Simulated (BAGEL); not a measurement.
**C2H3BClF (SMILES FB/C=C\Cl): B3LYP/6-31G(d) (density fitting with qzvpp-jkfit, spherical functions)**

Aim: the energy change on altering one bond length of C2H3BClF at B3LYP/6-31G* (density fitting with qzvpp-jkfit, spherical functions), from 2 runs. 

The results are computed with BAGEL 1.2.2.

30 further runs of the same task are left out: 30 set aside as unsound or not needed.

## Step 1: The molecule

C2H3BClF has 8 atoms, charge 0, and is taken as a singlet. SMILES: `FB/C=C\Cl`. The coordinates come from a GFN2-xTB relaxation. This is one conformer, not always the lowest.

Bond lengths: F1–B2 1.316 Å, B2–C3 1.551 Å, C3–C4 1.338 Å, C4–Cl5 1.705 Å, B2–H6 1.174 Å, C3–H7 1.083 Å, C4–H8 1.082 Å. Angles: F1–B2–C3 120.9°, B2–C3–C4 128.0°, C3–C4–Cl5 124.8°, F1–B2–H6 116.3°, C3–B2–H6 122.7°, B2–C3–H7 117.3°, C4–C3–H7 114.6°, C3–C4–H8 122.7°, Cl5–C4–H8 112.5°.

## Step 2: The energy at B3LYP/6-31G(d) (density fitting with qzvpp-jkfit, spherical functions)

The input, input.json:

```json
{ "bagel" : [

{
  "title" : "molecule",
  "basis" : "6-31gs.json",
  "df_basis" : "qzvpp-jkfit",
  "angstrom" : true,
  "geometry" : [
    { "atom" : "F", "xyz" : [   -1.338680,    1.388340,    0.634130 ] },
    { "atom" : "B", "xyz" : [   -0.771580,    0.278440,    1.057900 ] },
    { "atom" : "C", "xyz" : [    0.258870,   -0.476180,    0.178330 ] },
    { "atom" : "C", "xyz" : [    0.680350,   -0.160500,   -1.051190 ] },
    { "atom" : "Cl", "xyz" : [    0.150760,    1.191890,   -1.944190 ] },
    { "atom" : "H", "xyz" : [   -1.089120,   -0.094230,    2.124940 ] },
    { "atom" : "H", "xyz" : [    0.702360,   -1.373690,    0.591040 ] },
    { "atom" : "H", "xyz" : [    1.407050,   -0.754060,   -1.590970 ] }
  ]
},
{
  "title" : "ks",
  "xc_func" : "b3lyp",
  "charge" : 0
},
{
  "title" : "print",
  "file" : "orbitals.molden",
  "orbitals" : true
}

]}
```

The basis set 6-31G* is read from a file made from the Basis Set Exchange's data (not shown).

The run is started by

```bash
BAGEL_NUM_THREADS=1 BAGEL input.json > input.out
```

The log of the run:

```text
* using 1 threads per process

  ===============================================================
  ===============================================================

  *** Geometry ***

  { "atom" : "F", "xyz" : [     -2.529739,      2.623582,      1.198332 ] },
  { "atom" : "B", "xyz" : [     -1.458075,      0.526175,      1.999141 ] },
  { "atom" : "C", "xyz" : [      0.489193,     -0.899850,      0.336995 ] },
  { "atom" : "C", "xyz" : [      1.285675,     -0.303301,     -1.986461 ] },
  { "atom" : "Cl", "xyz" : [      0.284895,      2.252346,     -3.673987 ] },
  { "atom" : "H", "xyz" : [     -2.058139,     -0.178069,      4.015555 ] },
  { "atom" : "H", "xyz" : [      1.327268,     -2.595898,      1.116904 ] },
  { "atom" : "H", "xyz" : [      2.658939,     -1.424967,     -3.006498 ] },

  Number of auxiliary basis functions:      484

  Since a DF basis is specified, we compute 2- and 3-index integrals:
    o Being stored without compression. Storage requirement is 0.025 GB

  Number of basis functions:       80
  Number of electrons      :       46

    * METHOD: MOLECULE                             0.24

  *** Kohn-Sham DFT ***

    * Removing 15052 points whose weight is below 1.00e-10
    * Grid points: 104196

  === Nuclear Repulsion ===
   190.9317196402

       - DIIS with orbital gradients will be used.

  === KS iteration (b3lyp / 6-31gs.json) ===
      0       -611.14769929          0.15801934           0.34
      1       -561.44597009          0.23062859           0.32
      2       -599.98154749          0.12153052           0.32
      3       -639.55251562          0.15321565           0.32
      4       -649.00635010          0.10059015           0.31
      5       -650.25205982          0.10926237           0.31
      6       -650.28538271          0.10833678           0.31
      7       -647.54302682          0.12999079           0.32
      8       -575.83832871          0.14771951           0.32
      9       -653.69844664          0.09393433           0.32
     10       -661.20390063          0.05008704           0.32
     11       -662.38275390          0.02949851           0.32
     12       -662.87105391          0.01171419           0.32
     13       -662.92356975          0.00295950           0.32
     14       -662.92849990          0.00151323           0.32
     15       -662.92929654          0.00069821           0.32
     16       -662.92951504          0.00012910           0.32
     17       -662.92952384          0.00002237           0.32
     18       -662.92952412          0.00001340           0.32
     19       -662.92952419          0.00000482           0.32
     20       -662.92952421          0.00000094           0.32
     21       -662.92952421          0.00000016           0.31
     22       -662.92952421          0.00000005           0.32
     23       -662.92952421          0.00000004           0.32
     24       -662.92952421          0.00000001           0.32
     25       -662.92952421          0.00000000           0.32
    * SCF iteration converged.

    * Permanent dipole moment:
           (   -0.470474,     0.627077,     0.020494) a.u.

    * METHOD: KS                                   8.83

    * METHOD: PRINT                                0.02

  ===============================================================
```

It took 9.3 s on 1 thread of Arm Neoverse V1, shared host; peak memory 0.41 GiB.

## Step 3: The distorted shape at the same level

The input, input.json:

```json
{ "bagel" : [

{
  "title" : "molecule",
  "basis" : "6-31gs.json",
  "df_basis" : "qzvpp-jkfit",
  "angstrom" : true,
  "geometry" : [
    { "atom" : "F", "xyz" : [   -1.179912,    1.574672,    0.100618 ] },
    { "atom" : "B", "xyz" : [   -0.612812,    0.464772,    0.524388 ] },
    { "atom" : "C", "xyz" : [    0.417638,   -0.289848,   -0.355182 ] },
    { "atom" : "C", "xyz" : [    0.839118,    0.025832,   -1.584702 ] },
    { "atom" : "Cl", "xyz" : [    0.309528,    1.378222,   -2.477702 ] },
    { "atom" : "H", "xyz" : [   -1.089120,   -0.094230,    2.124940 ] },
    { "atom" : "H", "xyz" : [    0.861128,   -1.187358,    0.057528 ] },
    { "atom" : "H", "xyz" : [    1.565818,   -0.567728,   -2.124482 ] }
  ]
},
{ "title" : "ks", "xc_func" : "b3lyp" },
{ "title" : "print", "file" : "orbitals.molden", "orbitals" : true }

]}
```

The basis set 6-31G* is read from a file made from the Basis Set Exchange's data (not shown).

The run is started by

```bash
BAGEL_NUM_THREADS=1 BAGEL input.json > input.out
```

The log of the run:

```text
* using 1 threads per process

  ===============================================================
  ===============================================================

  *** Geometry ***

  { "atom" : "F", "xyz" : [     -2.229711,      2.975699,      0.190140 ] },
  { "atom" : "B", "xyz" : [     -1.158047,      0.878292,      0.990950 ] },
  { "atom" : "C", "xyz" : [      0.789221,     -0.547733,     -0.671197 ] },
  { "atom" : "C", "xyz" : [      1.585703,      0.048815,     -2.994653 ] },
  { "atom" : "Cl", "xyz" : [      0.584923,      2.604462,     -4.682178 ] },
  { "atom" : "H", "xyz" : [     -2.058139,     -0.178069,      4.015555 ] },
  { "atom" : "H", "xyz" : [      1.627296,     -2.243781,      0.108712 ] },
  { "atom" : "H", "xyz" : [      2.958967,     -1.072850,     -4.014689 ] },

  Number of auxiliary basis functions:      484

  Since a DF basis is specified, we compute 2- and 3-index integrals:
    o Being stored without compression. Storage requirement is 0.025 GB

  Number of basis functions:       80
  Number of electrons      :       46

    * METHOD: MOLECULE                             0.24

  *** Kohn-Sham DFT ***

    * Removing 14503 points whose weight is below 1.00e-10
    * Grid points: 104745

  === Nuclear Repulsion ===
   189.1277282605

       - DIIS with orbital gradients will be used.

  === KS iteration (b3lyp / 6-31gs.json) ===
      0       -611.47827396          0.15860255           0.35
      1       -562.08565031          0.23060866           0.32
      2       -600.37072937          0.12078676           0.32
      3       -637.01455130          0.17362953           0.34
      4       -645.11703720          0.10631926           0.33
      5       -647.51793083          0.12756942           0.33
      6       -649.02042347          0.11494441           0.34
      7       -649.99265757          0.11205311           0.34
      8       -577.71831050          0.14093684           0.34
      9       -650.82072528          0.11066524           0.33
     10       -655.11328305          0.08207939           0.33
     11       -660.49150788          0.05632100           0.33
     12       -659.38526084          0.06797922           0.32
     13       -662.36883553          0.02549203           0.33
     14       -662.50822167          0.02692609           0.33
     15       -662.86016843          0.00368904           0.33
     16       -662.86712625          0.00128326           0.33
     17       -662.86819522          0.00020416           0.34
     18       -662.86821631          0.00009837           0.33
     19       -662.86822018          0.00003181           0.34
     20       -662.86822058          0.00001288           0.33
     21       -662.86822063          0.00000634           0.34
     22       -662.86822065          0.00000116           0.34
     23       -662.86822066          0.00000043           0.33
     24       -662.86822066          0.00000026           0.33
     25       -662.86822066          0.00000004           0.34
     26       -662.86822066          0.00000003           0.34
     27       -662.86822066          0.00000001           0.34
     28       -662.86822066          0.00000001           0.32
    * SCF iteration converged.

    * Permanent dipole moment:
           (   -0.621724,     0.496269,     0.469441) a.u.

    * METHOD: KS                                  10.20

    * METHOD: PRINT                                0.02

  ===============================================================
```

It took 11 s on 1 thread of Arm Neoverse V1, shared host; peak memory 0.41 GiB.

## Step 4: What came out

Level: B3LYP/6-31G* (density fitting with qzvpp-jkfit, spherical functions).

| quantity | value |
| --- | --- |
| first shape: total energy | -662.92952 Eh |
| first shape: dipole moment | 1.99 D |
| first shape: HOMO energy | -7.47 eV |
| first shape: LUMO energy | -1.81 eV |
| first shape: HOMO–LUMO gap | 5.67 eV |
| distorted shape: total energy | -662.86822 Eh |
| distorted shape: dipole moment | 2.35 D |
| distorted shape: HOMO energy | -7.62 eV |
| distorted shape: LUMO energy | -2.10 eV |
| distorted shape: HOMO–LUMO gap | 5.51 eV |
| energy change with the B2–H6 bond stretched from 1.174 to 1.761 Å | 1.668 eV |

What this shows: With the B2–H6 bond stretched from 1.174 to 1.761 Å the energy rises by 1.67 eV (161 kJ/mol). The first shape isn't relaxed at this level, so the change isn't measured from a minimum.
